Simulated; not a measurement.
# Be2Mo: one candidate structure, part 2 of 2

Aim: relax Be2Mo from this start, cadmium chloride type (R-3m, No. 166), and see where it ends.

DFT PBE, scalar-relativistic, plane waves, PAW. The steps go on from the part before.

### Step 4. The relaxation

Contents of input.yaml:

```yaml
crystal:
  lattice:
    - [1.325281264, 0.7651514945, 5.8613228149]
    - [-1.325281264, 0.7651514945, 5.8613228149]
    - [0.0, -1.5303029891, 5.8613228149]
  atoms:
    - { symbol: Be, position: [0.7841661355, 0.7841661355, 0.7841661355] }
    - { symbol: Be, position: [0.2158338645, 0.2158338645, 0.2158338645] }
    - { symbol: Mo, position: [0.0, 0.0, 0.0] }
basis:
  ecutwfc: 420
kpoints:
  mp_grid: { grid: [24, 24, 24] }
hamiltonian:
  xc: pbe
scf:
  occupations: { method: gaussian, width: 0.1 }
output:
  forces: true
  stress: true
  eigenvalues: true
relax:
  adjacent_minimum: "off"
  f_tol: 0.01
  max_steps: 80
  cell: { stress_tol: 0.05 }
```

Launch:

```
$ dft run input.yaml --threads 1 --pin off --max-ram 2560MiB --backend cpu --events-out ev --progress --plain --runs-dir out
```

The log of the run:

```text
Warning: RAYON_NUM_THREADS=1 ignored (pool sized by the plan → 1); use --threads N
basis.fft_grid_basis auto: the FFT boxes are laid along the combinations [[1, 0, -1], [0, 1, -1], [0, 0, 1]] of the cell's own vectors, 2.651, 2.651 and 6.058 Å long. The dense box has 18×18×45 points. Along the cell's own vectors, as sized, it would have 45×45×45, 6.25 times as many. Of the 12 symmetry operations that the crystal satisfies within crystal.symmetry.tolerance (time reversal apart; of a slab, those that keep its plane) the dense box along the cell's own vectors carries 12, and the one as laid loses 8 of those. basis.fft_grid_basis: typed keeps the cell's own vectors: state it where this run's energies or levels are differenced outside the engine with another run's, or held beside a run that keeps those vectors.
Engine: dft, x86_64-unknown-linux-gnu
Pseudopotentials: kind: paw
Pseudopotential: Be, paw, valence charge 2, recommended cutoff 420 eV (normal), Be.paw
Pseudopotential: Mo, paw, valence charge 14, recommended cutoff 420 eV (normal), Mo.paw
Functional definition: PBE
  parameter kappa = 0.804
  parameter beta = 0.06672455060314922
  exchange = pbe_x(kappa = kappa, mu = beta*pi^2/3)
  correlation = pbe_c(beta = beta)
Crystal: 3 atoms, lattice volume = 35.662 Å³
Basis set: ecut = 420 eV, 721 PW (Γ), FFT grids on a1−a3, a2−a3, a3, exchange–correlation on 36×36×90 points (8 copies of the dense FFT grid, shifted against one another)
Bands: 13, of which v1, the nominal top of the filled ones, is band 9 counted from 1 (8 counted from 0)
Symmetry: 12 space group operations
Space group: R-3m (ITA 166), of the structure as read, at distance tolerance 3.3e-5 Å
k-points: 1313 of 13824
Non-local potential: Be, projectors of the file, l = 0: 2, l = 1: 2, l = 2: 1
Non-local potential: Mo, projectors of the file, l = 0: 3, l = 1: 2, l = 2: 2, l = 3: 1
PAW form: soft (Blöchl's): semilocal exchange-correlation on the pseudo side does not see the compensation charge
PAW one-centre angular grid: Be, 110 points (default); XC on 64 Gauss nodes
PAW one-centre angular grid: Mo, 590 points (default); XC on 64 Gauss nodes
Initial density: superposition of atomic densities (neutral atoms: chi_scale 0, normalization atom), corrected by the library's trained network
Initial wavefunctions: pseudopotential atomic-orbital guess
Functional: x = pbe(κ = 0.804, μ = 0.2195149727645171), c = pbe(β = 0.06672455060314922)
SCF iter   1: F=—  HF=-5140.527070 eV  |F-HF|=—  |Δ(HF+E_count)|=         —  Δρ=7.00e-3  dr2=4.87e-2  ethr=1.77e-3  ⟨swp⟩=5.4  Hψ=99959  notcnv=0
preconditioner: auto → none  [metal: Δε(μ)=0.001 eV  Ē_g=6.025 eV  σ=0.100 eV  W_gap=0.01  n_scr=4 (ndim 8)  ℏωp=19.7 eV  f_vac=0.000  D(μ)=1.59/eV (n_scr^D=16)  sad-step TF]
SCF iter   2: F=—  HF=-5140.522975 eV  |F-HF|=—  |Δ(HF+E_count)|=   4.09e-3  Δρ=5.05e-3  dr2=3.14e-2  ethr=2.71e-4  ⟨swp⟩=1.0  Hψ=27573  notcnv=0
SCF iter   3: F=—  HF=-5140.518502 eV  |F-HF|=—  |Δ(HF+E_count)|=   4.47e-3  Δρ=8.64e-4  dr2=1.18e-3  ethr=1.74e-4  ⟨swp⟩=1.6  Hψ=18131  notcnv=0
SCF iter   4: F=—  HF=-5140.518334 eV  |F-HF|=—  |Δ(HF+E_count)|=   1.68e-4  Δρ=1.88e-4  dr2=8.94e-6  ethr=6.58e-6  ⟨swp⟩=2.0  Hψ=20172  notcnv=0
SCF iter   5: F=—  HF=-5140.518311 eV  |F-HF|=—  |Δ(HF+E_count)|=   2.38e-5  Δρ=5.70e-5  dr2=1.28e-6  ethr=4.97e-8  ⟨swp⟩=2.4  Hψ=26585  notcnv=0
SCF iter   6: F=-5140.518310 eV  HF=-5140.518310 eV  |F-HF|=1.29e-9  |Δ(HF+E_count)|=   2.26e-7  Δρ=1.06e-5  dr2=2.07e-8  ethr=5.56e-10  ⟨swp⟩=3.0  Hψ=66282  notcnv=0
SCF 1 converged in 6 iterations: F = -5140.518310 eV  dr2 = 2.07e-8
relax step   1: F+E_penalty+E_count = -5140.51831038 eV  Δ(F+E_penalty+E_count) = +0.000e0 eV  max|allowed force component| = 1.054e-1 eV/Å  Δτ_max = 0.0000 Å  P = +0.252 GPa  Ω = 35.662 Å³  (6 SCF iters, dr2 threshold 1.00e-7 eV, accepted)
Crystal: 3 atoms, lattice volume = 35.762 Å³
Basis set: ecut = 420 eV, 709 PW (Γ), FFT grids on a1−a3, a2−a3, a3, exchange–correlation on 36×36×90 points (8 copies of the dense FFT grid, shifted against one another)
Initial density: handed on by an earlier stage of this run
Initial wavefunctions: those handed on with the density
iter 1 solved again at ethr=1.02e-5 eV; its pass at ethr=3.10e-3 eV (dr2=1.83e-3 eV) is discarded
SCF iter   1: F=—  HF=-5140.520671 eV  |F-HF|=—  |Δ(HF+E_count)|=         —  Δρ=1.64e-3  dr2=1.83e-3  ethr=1.02e-5  ⟨swp⟩=1.3  Hψ=112829  notcnv=0
preconditioner: auto → none  [metal: Δε(μ)=0.004 eV  Ē_g=6.011 eV  σ=0.100 eV  W_gap=0.02  n_scr=4 (ndim 8)  ℏωp=19.6 eV  f_vac=0.000  D(μ)=1.68/eV (n_scr^D=16)]
SCF iter   2: F=—  HF=-5140.520088 eV  |F-HF|=—  |Δ(HF+E_count)|=   5.83e-4  Δρ=4.20e-4  dr2=1.04e-4  ethr=1.01e-5  ⟨swp⟩=2.2  Hψ=22532  notcnv=0
SCF iter   3: F=—  HF=-5140.520036 eV  |F-HF|=—  |Δ(HF+E_count)|=   5.11e-5  Δρ=1.69e-4  dr2=7.54e-6  ethr=5.80e-7  ⟨swp⟩=1.3  Hψ=18944  notcnv=0
SCF iter   4: F=—  HF=-5140.520037 eV  |F-HF|=—  |Δ(HF+E_count)|=   9.03e-8  Δρ=7.41e-5  dr2=2.03e-6  ethr=4.19e-8  ⟨swp⟩=1.1  Hψ=17548  notcnv=0
iter 5 did not close the SCF: its close was put off for the readings that it lacked (scf_convergence_deferred on its scf_iter line)
SCF iter   5: F=-5140.520036 eV  HF=-5140.520036 eV  |F-HF|=3.44e-8  |Δ(HF+E_count)|=   1.68e-7  Δρ=1.75e-5  dr2=9.16e-8  ethr=1.13e-8  ⟨swp⟩=1.5  Hψ=19991  notcnv=0
SCF iter   6: F=-5140.520036 eV  HF=-5140.520036 eV  |F-HF|=3.34e-10  |Δ(HF+E_count)|=   2.88e-9  Δρ=2.09e-6  dr2=1.14e-9  ethr=5.09e-10  ⟨swp⟩=2.1  Hψ=58486  notcnv=0
SCF 2 converged in 6 iterations: F = -5140.520036 eV  dr2 = 1.14e-9
relax step   2: F+E_penalty+E_count = -5140.52003633 eV  Δ(F+E_penalty+E_count) = -1.726e-3 eV  max|allowed force component| = 3.424e-2 eV/Å  Δτ_max = 0.0097 Å  P = -0.231 GPa  Ω = 35.762 Å³  energy of the carried Pulay correction = -2.389e-5 eV  (6 SCF iters, dr2 threshold 3.00e-7 eV, accepted)
Crystal: 3 atoms, lattice volume = 35.707 Å³
iter 1 solved again at ethr=4.51e-7 eV; its pass at ethr=3.10e-3 eV (dr2=8.12e-5 eV) is discarded
SCF iter   1: F=—  HF=-5140.520414 eV  |F-HF|=—  |Δ(HF+E_count)|=         —  Δρ=4.35e-4  dr2=1.03e-4  ethr=4.51e-7  ⟨swp⟩=2.0  Hψ=108149  notcnv=0
preconditioner: auto → none  [metal: Δε(μ)=0.002 eV  Ē_g=6.020 eV  σ=0.100 eV  W_gap=0.01  n_scr=4 (ndim 8)  ℏωp=19.7 eV  f_vac=0.000  D(μ)=1.66/eV (n_scr^D=16)]
SCF iter   2: F=—  HF=-5140.520346 eV  |F-HF|=—  |Δ(HF+E_count)|=   6.74e-5  Δρ=1.24e-4  dr2=9.65e-6  ethr=4.51e-7  ⟨swp⟩=2.1  Hψ=23433  notcnv=0
SCF iter   3: F=—  HF=-5140.520345 eV  |F-HF|=—  |Δ(HF+E_count)|=   1.38e-6  Δρ=4.37e-5  dr2=5.20e-7  ethr=5.36e-8  ⟨swp⟩=1.3  Hψ=18903  notcnv=0
iter 4 did not close the SCF: its close was put off for the readings that it lacked (scf_convergence_deferred on its scf_iter line)
SCF iter   4: F=-5140.520345 eV  HF=-5140.520345 eV  |F-HF|=1.07e-9  |Δ(HF+E_count)|=   2.42e-8  Δρ=9.93e-6  dr2=1.70e-8  ethr=2.89e-9  ⟨swp⟩=2.1  Hψ=23635  notcnv=0
iter 5 did not close the SCF: its close was put off for the readings that it lacked (scf_convergence_deferred on its scf_iter line)
SCF iter   5: F=-5140.520345 eV  HF=-5140.520345 eV  |F-HF|=1.89e-10  |Δ(HF+E_count)|=   5.84e-9  Δρ=1.90e-6  dr2=4.36e-10  ethr=9.45e-11  ⟨swp⟩=2.2  Hψ=27739  notcnv=0
SCF iter   6: F=-5140.520345 eV  HF=-5140.520345 eV  |F-HF|=9.09e-13  |Δ(HF+E_count)|=  2.53e-10  Δρ=2.44e-7  dr2=8.25e-12  ethr=2.42e-12  ⟨swp⟩=1.0  Hψ=51996  notcnv=0
SCF 3 converged in 6 iterations: F = -5140.520345 eV  dr2 = 8.25e-12
relax step   3: F+E_penalty+E_count = -5140.52034481 eV  Δ(F+E_penalty+E_count) = -3.085e-4 eV  max|allowed force component| = 1.536e-3 eV/Å  Δτ_max = 0.0023 Å  P = +0.008 GPa  Ω = 35.707 Å³  energy of the carried Pulay correction = -1.078e-5 eV  (6 SCF iters, dr2 threshold 3.00e-7 eV, accepted)
Initial wavefunctions: pseudopotential atomic-orbital guess (no wavefunctions were taken with the density)
iter 1 solved again at ethr=1.74e-8 eV; its pass at ethr=3.10e-3 eV (dr2=3.12e-6 eV) is discarded
SCF iter   1: F=—  HF=-5140.520396 eV  |F-HF|=—  |Δ(HF+E_count)|=         —  Δρ=3.05e-5  dr2=1.27e-8  ethr=1.74e-8  ⟨swp⟩=3.0  Hψ=151605  notcnv=0
preconditioner: auto → none  [metal: Δε(μ)=0.006 eV  Ē_g=6.019 eV  σ=0.100 eV  W_gap=0.03  n_scr=4 (ndim 8)  ℏωp=19.7 eV  f_vac=0.000  D(μ)=1.67/eV (n_scr^D=16)]
SCF iter   2: F=—  HF=-5140.520363 eV  |F-HF|=—  |Δ(HF+E_count)|=   3.28e-5  Δρ=1.51e-5  dr2=3.01e-9  ethr=7.06e-11  ⟨swp⟩=2.0  Hψ=23598  notcnv=0
SCF iter   3: F=—  HF=-5140.520363 eV  |F-HF|=—  |Δ(HF+E_count)|=   1.40e-7  Δρ=2.35e-6  dr2=3.27e-10  ethr=1.67e-11  ⟨swp⟩=1.7  Hψ=21944  notcnv=0
iter 4 did not close the SCF: its close was put off for the readings that it lacked (scf_convergence_deferred on its scf_iter line)
SCF iter   4: F=-5140.520363 eV  HF=-5140.520363 eV  |F-HF|=1.27e-11  |Δ(HF+E_count)|=   3.33e-9  Δρ=2.58e-7  dr2=1.44e-11  ethr=1.81e-12  ⟨swp⟩=1.0  Hψ=17069  notcnv=0
iter 5 did not close the SCF: its close was put off for the readings that it lacked (scf_convergence_deferred on its scf_iter line)
SCF iter   5: F=-5140.520363 eV  HF=-5140.520363 eV  |F-HF|=2.73e-12  |Δ(HF+E_count)|=  2.64e-11  Δρ=5.86e-8  dr2=2.08e-12  ethr=1.00e-12  ⟨swp⟩=1.0  Hψ=17069  notcnv=0
iter 6 did not close the SCF: its close was put off for the readings that it lacked (scf_convergence_deferred on its scf_iter line)
SCF iter   6: F=-5140.520363 eV  HF=-5140.520363 eV  |F-HF|=1.82e-12  |Δ(HF+E_count)|=  1.82e-12  Δρ=1.14e-8  dr2=3.47e-14  ethr=1.00e-12  ⟨swp⟩=1.0  Hψ=17069  notcnv=0
iter 7 did not close the SCF: its close was put off for the readings that it lacked (scf_convergence_deferred on its scf_iter line)
SCF iter   7: F=-5140.520363 eV  HF=-5140.520363 eV  |F-HF|=1.82e-12  |Δ(HF+E_count)|=  9.09e-13  Δρ=2.14e-9  dr2=1.01e-15  ethr=1.00e-12  ⟨swp⟩=1.0  Hψ=17069  notcnv=0
SCF iter   8: F=-5140.520363 eV  HF=-5140.520363 eV  |F-HF|=0.00e0  |Δ(HF+E_count)|=    0.00e0  Δρ=3.47e-10  dr2=2.94e-17  ethr=1.00e-12  ⟨swp⟩=2.0  Hψ=48921  notcnv=0
SCF 4 converged in 8 iterations: F = -5140.520363 eV  dr2 = 2.94e-17
relax step   4: F+E_penalty+E_count = -5140.52036349 eV  Δ(F+E_penalty+E_count) = -1.867e-5 eV  max|allowed force component| = 1.540e-3 eV/Å  Δτ_max = 0.0000 Å  P = +0.008 GPa  Ω = 35.707 Å³  stress off target by 1.56e-2 GPa  SCF on the basis re-selected at this cell (its energy is not comparable with the rows above)  (8 SCF iters)
basis re-selected at this cell: Δ(F+E_penalty+E_count) = -1.867e-5 eV, ΔP = +0.001 GPa vs the last step (what re-selecting the basis moved, of the pressure what is left beyond the Pulay correction that the steps carried, after the strain that the cell walked since its last selection, with what the two solves' SCF thresholds leave and, on support functions, any second-order correction that the steps lacked; it is no measure of the basis error at this ecutwfc). This SCF's stress stands 1.56e-2 GPa from its target on what of the cell is left free (relax.cell.stress_tol is 5.00e-2 GPa) and its largest allowed force component is 1.54e-3 eV/Å (relax.f_tol is 1.00e-2 eV/Å): within both
SCF converged after 8 iterations
Free energy (F): -5140.520363 eV
Harris-Foulkes:  -5140.520363 eV  (|F-HF|=0.00e0)
Internal energy: -5140.512033 eV  (E = F + TS)
E sigma→0 (E₀):  -5140.516198 eV
Entropy (-TS):   -0.008331 eV (-2.777 meV/atom)
Fermi energy:    12.259903 eV
--- Per-component energies (eV) ---
  E_band       = -140.020289
  E_kinetic    = 480.149370
  E_local      = -1773.369032  (includes V_loc(G=0)·N_el)
  E_nonlocal   = 152.441839
  E_hartree    = 708.418205
  E_xc         = -221.610354
  E_vxc        = -268.799320  (∫ρ·V_xc dr)
  E_paw        = -3320.649787  (= ΣΔE_a)
  E_vpaw       = -147.279601  (= ΣTr[D̂ρ^β])
  E_aug_tail   = 0.000044  (compensation charges beyond the density's cutoff)
  E_ewald      = -1165.892319
  E_smearing   = -0.008331  (= −TS)
  E_closure    = 0.000000  (closes the sum)
  Σ components = -5140.520363   (vs F -5140.520363, Δ=0.00e0)
--- Forces (eV/Å), atoms counted from 1 ---
  atom   1  Be     0.00000000    -0.00000000     0.00154016
  atom   2  Be    -0.00000000     0.00000000    -0.00154016
  atom   3  Mo    -0.00000000     0.00000000     0.00000000
  max |Σ_I F_I| component: 3.70e-17 eV/Å
--- Stress (GPa, compression-positive) ---
        0.015587      -0.000000      -0.000000
       -0.000000       0.015587       0.000000
        0.000000       0.000000      -0.006100
  P = ⅓ Tr σ = 0.0084 GPa (0.084 kbar)
--- Band table (eV; the first three rows and the last of 1313) ---
  k-point 0: bands = ["-48.5447", "-22.7376", "-21.5906", "-21.5906", "3.5294", "7.0690", "7.9559", "10.1024", "11.8047", "11.8047", "15.0533", "15.0533", "20.7380"]
  k-point 1: bands = ["-48.5394", "-22.7325", "-21.6238", "-21.5980", "3.5741", "7.1407", "7.9654", "10.1450", "11.7295", "11.8750", "14.9525", "15.0234", "20.8455"]
  k-point 2: bands = ["-48.5237", "-22.7174", "-21.7203", "-21.6194", "3.7070", "7.3434", "7.9984", "10.2684", "11.5257", "12.0843", "14.6857", "14.9369", "21.1040"]
  k-point 1312: bands = ["-48.5447", "-22.7377", "-21.5906", "-21.5906", "4.2164", "5.2642", "8.4377", "11.3464", "11.8051", "11.8051", "15.0647", "15.0647", "18.9688"]
--- Relaxed structure (3 steps of the walk, 3 accepted, 1 SCFs on fresh bases) ---
  F+E_penalty+E_count = -5140.52036349 eV   max|allowed force component| = 1.540e-3 eV/Å   (the final SCF, on the basis selected at the relaxed cell)
  cell:  # Å, volume = 35.7070 Å³
    - [1.322162845323169, 0.7633510746430859, 5.896477022487317]
    - [-1.322162845323169, 0.7633510746430859, 5.896477022487317]
    - [-1.428265436939352e-34, -1.526702149336473, 5.896477022480805]
  atoms:
    - { symbol: Be, position: [0.7845847513978652, 0.7845847513978652, 0.7845847513978652] }
    - { symbol: Be, position: [0.2154152486021349, 0.2154152486021349, 0.21541524860213487] }
    - { symbol: Mo, position: [-3.288456530587449e-20, -3.288456530587444e-20, -3.28845653063465e-20] }
```

Run time: 77 s. Hardware: 1 thread of INTEL XEON PLATINUM 8581C at 2.30GHz (Emerald Rapids), shared host; peak memory 0.93 GiB.

The steps of the relaxation:

```csv
step,E - E(step 1) (eV/cell),largest force component (eV/Å),pressure (GPa),volume (Å³)
1,0.0000,0.1054,0.25,35.66
2,-0.0017,0.0342,-0.23,35.76
3,-0.0020,0.0015,0.01,35.71
4,-0.0021,0.0015,0.01,35.71
```

Step 1 is the start. Step 4 repeats the geometry before it on a plane-wave basis chosen anew for that cell, so its energy need not be comparable with the rows above.

Lengths and angles in the start's conventional setting:

|  | before | after | change |
| --- | --- | --- | --- |
| a (Å) | 2.651 | 2.644 | -0.2 % |
| b (Å) | 2.651 | 2.644 | -0.2 % |
| c (Å) | 17.584 | 17.689 | +0.6 % |
| volume (Å³/atom) | 11.89 | 11.90 | +0.1 % |
| shortest distance (Å) | 2.309 | 2.303 | -0.2 % |
| space group (0.01 Å) | R-3m | R-3m | same |

Forces and stress were held to the start's 12 operations: a distortion of lower symmetry was not tested.

### Step 5. A further run, with the input changed

Contents of input.yaml:

```yaml
crystal:
  lattice:
    - [1.3221628453, 0.7633510746, 5.8964770225]
    - [-1.3221628453, 0.7633510746, 5.8964770225]
    - [0.0, -1.5267021493, 5.8964770225]
  atoms:
    - { symbol: Be, position: [0.7845847514, 0.7845847514, 0.7845847514] }
    - { symbol: Be, position: [0.2154152486, 0.2154152486, 0.2154152486] }
    - { symbol: Mo, position: [0.0, 0.0, 0.0] }
basis:
  ecutwfc: 420
kpoints:
  mp_grid: { grid: [24, 24, 24] }
hamiltonian:
  xc: pbe
scf:
  occupations: { method: gaussian, width: 0.1 }
  max_iter: 100
output:
  forces: true
  eigenvalues: true
  stress: true
total_charge: 10
```

Launch:

```
$ dft run input.yaml --threads 1 --pin off --max-ram 2560MiB --backend cpu --events-out ev --progress --plain --runs-dir out
```

The log of the run, cut to the lines that bear on the results:

```text
Warning: RAYON_NUM_THREADS=1 ignored (pool sized by the plan → 1); use --threads N
[...]
[... 4 set-up lines as earlier in the session ...]
[...]
Crystal: 3 atoms, lattice volume = 35.707 Å³
Basis set: ecut = 420 eV, 709 PW (Γ), FFT grids on a1−a3, a2−a3, a3, exchange–correlation on 36×36×90 points (8 copies of the dense FFT grid, shifted against one another)
Bands: 8, of which v1, the nominal top of the filled ones, is band 4 counted from 1 (3 counted from 0)
[... 2 set-up lines as earlier in the session ...]
k-points: 1313 of 13824
[...]
SCF iter   1: F=—  HF=-5299.682394 eV  |F-HF|=—  |Δ(HF+E_count)|=         —  Δρ=5.56e-1  dr2=1.24e2  ethr=1.77e-3  ⟨swp⟩=10.2  Hψ=147816  notcnv=0
[...]
SCF iter   8: F=-5213.841811 eV  HF=-5213.841811 eV  |F-HF|=2.91e-11  |Δ(HF+E_count)|=   2.69e-8  Δρ=4.86e-7  dr2=3.84e-11  ethr=9.39e-10  ⟨swp⟩=2.0  Hψ=36159  notcnv=0
[...]
SCF converged after 8 iterations
Free energy (F): -5213.841811 eV
[...]
E sigma→0 (E₀):  -5213.841811 eV
Fermi energy:    -29.690212 eV
[...]
--- Forces (eV/Å), atoms counted from 1 ---
  atom   1  Be     0.00000000    -0.00000000    27.30715666
  atom   2  Be     0.00000000     0.00000000   -27.30715666
  atom   3  Mo     0.00000000     0.00000000    -0.00000000
[...]
--- Stress (GPa, compression-positive) ---
      462.326618       0.000000      -0.000000
        0.000000     462.326618       0.000000
        0.000000       0.000000     -49.115331
  P = ⅓ Tr σ = 291.8460 GPa (2918.460 kbar)
--- Band table (eV; the first three rows and the last of 1313) ---
  k-point 0: bands = ["-74.4831", "-47.9504", "-47.9504", "-46.4366", "-11.5268", "-10.9790", "-10.9790", "-6.2497"]
[...]
```

Run time: 22 s. Hardware: 1 thread of INTEL XEON PLATINUM 8581C at 2.30GHz (Emerald Rapids), shared host; peak memory 0.75 GiB.

### Step 6. Checking the result

This run ends as converged. It gives a pressure of 292 GPa and a largest force of 27.3 eV/Å, far from the sound run.

In the input, total_charge is 10. The net charge is not the one intended, so the run treats another number of electrons.

To undo it: delete total_charge (the default then holds).

| run | ending | energy change | pressure (GPa) | gap (eV) | force (eV/Å) | cycles | time |
| --- | --- | --- | --- | --- | --- | --- | --- |
| step 4 | converged | - | 0.0 | 0.00 | 0.00 | - | 77 s |
| altered | converged | not comparable | 291.8 | 33.18 | 27.31 | 8 | 22 s |

A change of charge puts the total energy on another scale; the pressure goes from 0.0 to 291.8 GPa, a gap of 33.18 eV opens on the mesh and the largest force goes from 0.00 to 27.31 eV/Å. A charged periodic cell is neutralised by a uniform background, so its energy and pressure also depend on the cell's size.

### Step 7. Results

This closing draws on all 2 parts. Changes of volume or cell count from the first structure of part 1.

Formation energies count from the elements, computed with the same settings in runs not shown here.

```
                          quantity                                                                        value
               cell (conventional)  a = 2.644 Å, b = 2.644 Å, c = 17.689 Å, α = 90.00°, β = 90.00°, γ = 120.00°
                       space group                                                               R-3m (No. 166)
                            volume                                                                11.90 Å³/atom
                   gap on the mesh                                                                 none (metal)
formation energy from the elements                                                               +0.346 eV/atom
```

What this shows: The space group stayed R-3m, and from the first guess the volume went from 10.57 to 11.90 Å³/atom. The formation energy of +0.35 eV/atom is positive, so the elements lie lower than this structure; another structure of the compound can lie lower.

The gaps are Kohn-Sham values of a semilocal functional, not quasiparticle or optical gaps. Such gaps usually fall short of the measured ones.
